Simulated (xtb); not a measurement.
**C3H11PSi (SMILES CP(C)C[SiH3]): GFN1-xTB**

Aim: the vertical ionisation energy of C3H11PSi at GFN1-xTB, from 2 runs. 

Program for the calculation: xtb 6.7.1.

11 further runs of the same task are left out: 11 set aside as unsound or not needed.

**1. Starting point**

The species is C3H11PSi (16 atoms), meant as a singlet with charge 0. As SMILES, `CP(C)C[SiH3]`. The shape is that of a GFN2-xTB optimisation. This is one conformer, not always the lowest.

Bond lengths: C1–P2 1.851 Å, P2–C3 1.855 Å, P2–C4 1.854 Å, C4–Si5 1.902 Å, C1–H6 1.089 Å, C1–H7 1.090 Å, C1–H8 1.088 Å, C3–H9 1.089 Å, C3–H10 1.089 Å, C3–H11 1.090 Å, C4–H12 1.093 Å, C4–H13 1.092 Å, Si5–H14 1.465 Å, Si5–H15 1.462 Å, Si5–H16 1.466 Å. Some angles: C1–P2–C3 97.5°, C1–P2–C4 98.8°, C3–P2–C4 98.1°, P2–C4–Si5 112.7°, P2–C1–H6 108.7°, P2–C1–H7 111.2°, P2–C1–H8 109.4°, P2–C3–H9 109.1°, P2–C3–H10 109.1°, P2–C3–H11 111.3°.

**2. Energy and forces at GFN1-xTB**

File geom.xyz:

```xyz
16

C      0.476660     0.394490    -1.649150
P      0.650210     0.831690     0.140700
C      2.197920    -0.134240     0.476850
C     -0.568080    -0.374850     0.847240
Si    -2.372600     0.172900     0.598980
H      1.300460     0.845390    -2.200150
H      0.491060    -0.685390    -1.794850
H     -0.456920     0.801070    -2.031180
H      2.391560    -0.133660     1.548190
H      3.035100     0.349090    -0.024190
H      2.107750    -1.161780     0.124740
H     -0.387790    -1.365600     0.423350
H     -0.359280    -0.431420     1.917850
H     -2.727220     0.145480    -0.822660
H     -2.547520     1.523260     1.130160
H     -3.231310    -0.776430     1.314130
```

On the command line:

```sh
xtb geom.xyz --gfn1 --grad -P 1 > run.log
```

The program printed:

```text
* xtb version 6.7.1
[...]
[WARNING] Please study the warnings concerning your input carefully
-1- prog_main_parseArguments: The use of '--gfn1' is discouraged, please use '--gfn 1' next time
########################################################################
[...]
          :  # basis functions                  54          :
[...]
          :  # electrons                        32          :
[...]
          :  Hamiltonian                  GFN1-xTB          :
[...]
          :  net charge                          0          :
          :  unpaired electrons                  0          :
[...]
   *** convergence criteria satisfied after 12 iterations ***
[...]
         ::                     SUMMARY                     ::
         :::::::::::::::::::::::::::::::::::::::::::::::::::::
         :: total energy             -16.756241189958 Eh    ::
         :: gradient norm              0.024269971264 Eh/a0 ::
         :: HOMO-LUMO gap              5.473251611842 eV    ::
         ::.................................................::
         :: SCC energy               -16.946885491630 Eh    ::
         :: -> electrostatic           0.004158623459 Eh    ::
         :: repulsion energy           0.197368025960 Eh    ::
         :: dispersion energy         -0.006723724288 Eh    ::
         :: halogen bond corr.         0.000000000000 Eh    ::
         :: add. restraining           0.000000000000 Eh    ::
         :: total charge              -0.000000000000 e     ::
         :::::::::::::::::::::::::::::::::::::::::::::::::::::
[...]
        16        2.0000           -0.4045484             -11.0083 (HOMO)
        17                         -0.2034101              -5.5351 (LUMO)
[...]
     #   Z sym  total        # sym  WBO       # sym  WBO       # sym  WBO
 ---------------------------------------------------------------------------
     1   6 C    3.994 --     2 P    1.021     6 H    0.974     7 H    0.973
                             8 H    0.970
     2  15 P    3.229 --     1 C    1.021     3 C    1.014     4 C    0.974
     3   6 C    3.994 --     2 P    1.014     9 H    0.974    10 H    0.974
                            11 H    0.973
     4   6 C    3.962 --     5 Si   1.054     2 P    0.974    12 H    0.922
                            13 H    0.915
     5  14 Si   4.099 --     4 C    1.054    15 H    0.936    14 H    0.936
                            16 H    0.935
     6   1 H    1.007 --     1 C    0.974
     7   1 H    0.999 --     1 C    0.973
     8   1 H    1.008 --     1 C    0.970
     9   1 H    1.008 --     3 C    0.974
[...]
          | TOTAL ENERGY              -16.756241189958 Eh   |
          | GRADIENT NORM               0.024269971264 Eh/α |
          | HOMO-LUMO GAP               5.473251611842 eV   |
           -------------------------------------------------
[...]
```

Standard error:

```text
normal termination of xtb
```

Wall time 0.046 s (1 thread of Intel Xeon Platinum 8559C (Emerald Rapids), shared host).

**3. The doublet cation at the same level**

File geom.xyz:

```xyz
16
start
C      0.47666     0.39449    -1.64915
P      0.65021     0.83169     0.14070
C      2.19792    -0.13424     0.47685
C     -0.56808    -0.37485     0.84724
Si    -2.37260     0.17290     0.59898
H      1.30046     0.84539    -2.20015
H      0.49106    -0.68539    -1.79485
H     -0.45692     0.80107    -2.03118
H      2.39156    -0.13366     1.54819
H      3.03510     0.34909    -0.02419
H      2.10775    -1.16178     0.12474
H     -0.38779    -1.36560     0.42335
H     -0.35928    -0.43142     1.91785
H     -2.72722     0.14548    -0.82266
H     -2.54752     1.52326     1.13016
H     -3.23131    -0.77643     1.31413
```

On the command line:

```sh
xtb geom.xyz --gfn 1 --grad -c 1 --uhf 1 | tee xtb.out
```

The program printed:

```text
* xtb version 6.7.1
[...]
          :  # basis functions                  54          :
[...]
          :  # electrons                        31          :
[...]
          :  Hamiltonian                  GFN1-xTB          :
[...]
          :  net charge                          1          :
          :  unpaired electrons                  1          :
[...]
   *** convergence criteria satisfied after 26 iterations ***
[...]
         ::                     SUMMARY                     ::
         :::::::::::::::::::::::::::::::::::::::::::::::::::::
         :: total energy             -16.240542054391 Eh    ::
         :: gradient norm              0.057083967800 Eh/a0 ::
         :: HOMO-LUMO gap              5.608208202200 eV    ::
         ::.................................................::
         :: SCC energy               -16.431186356062 Eh    ::
         :: -> electrostatic           0.095569416051 Eh    ::
         :: repulsion energy           0.197368025960 Eh    ::
         :: dispersion energy         -0.006723724288 Eh    ::
         :: halogen bond corr.         0.000000000000 Eh    ::
         :: add. restraining           0.000000000000 Eh    ::
         :: total charge               1.000000000000 e     ::
         :::::::::::::::::::::::::::::::::::::::::::::::::::::
[...]
        16        1.0524           -0.6186981             -16.8356 (HOMO)
        17                         -0.4126002             -11.2274 (LUMO)
[...]
     #   Z sym  total        # sym  WBO       # sym  WBO       # sym  WBO
 ---------------------------------------------------------------------------
     1   6 C    3.977 --     2 P    1.017     6 H    0.955     8 H    0.953
                             7 H    0.930
     2  15 P    3.447 --     4 C    1.019     1 C    1.017     3 C    0.969
                             5 Si   0.141
     3   6 C    3.943 --     2 P    0.969     9 H    0.957    10 H    0.954
                            11 H    0.936
     4   6 C    3.877 --     2 P    1.019     5 Si   0.909    13 H    0.903
                            12 H    0.878
     5  14 Si   3.851 --     4 C    0.909    15 H    0.902    14 H    0.883
                            16 H    0.868     2 P    0.141
     6   1 H    0.991 --     1 C    0.955
     7   1 H    0.987 --     1 C    0.930
     8   1 H    0.994 --     1 C    0.953
[...]
          | TOTAL ENERGY              -16.240542054391 Eh   |
          | GRADIENT NORM               0.057083967800 Eh/α |
          | HOMO-LUMO GAP               5.608208202200 eV   |
           -------------------------------------------------
[...]
```

Standard error:

```text
normal termination of xtb
```

Run time: 0.059 s. Hardware: 1 thread of Intel Xeon Platinum 8559C (Emerald Rapids), shared host.

**4. Results**

Level: GFN1-xTB.

```
                                          quantity          value
                    singlet C3H11PSi: total energy   -16.75624 Eh
                   singlet C3H11PSi: dipole moment         1.81 D
                     singlet C3H11PSi: HOMO energy      -11.01 eV
                     singlet C3H11PSi: LUMO energy       -5.54 eV
                   singlet C3H11PSi: HOMO–LUMO gap        5.47 eV
               singlet C3H11PSi: dispersion energy  -17.65 kJ/mol
        singlet C3H11PSi: largest force on an atom     0.844 eV/Å
                      doublet cation: total energy   -16.24054 Eh
       doublet cation: HOMO energy (partly filled)      -16.84 eV
                       doublet cation: LUMO energy      -11.23 eV
                 doublet cation: dispersion energy  -17.65 kJ/mol
          doublet cation: largest force on an atom     2.324 eV/Å
vertical ionisation energy (to the doublet cation)      14.033 eV
```

The vertical ionisation energy comes to 14.03 eV (1354 kJ/mol). The largest force (singlet C3H11PSi) is 0.84 eV/Å: the shape isn't a stationary point for this species at this level. xTB total energies overstate such differences by several eV unless an empirical shift is taken off; none is applied here. Mulliken charges (singlet C3H11PSi) run from -0.18 on C4 to +0.24 on Si5.
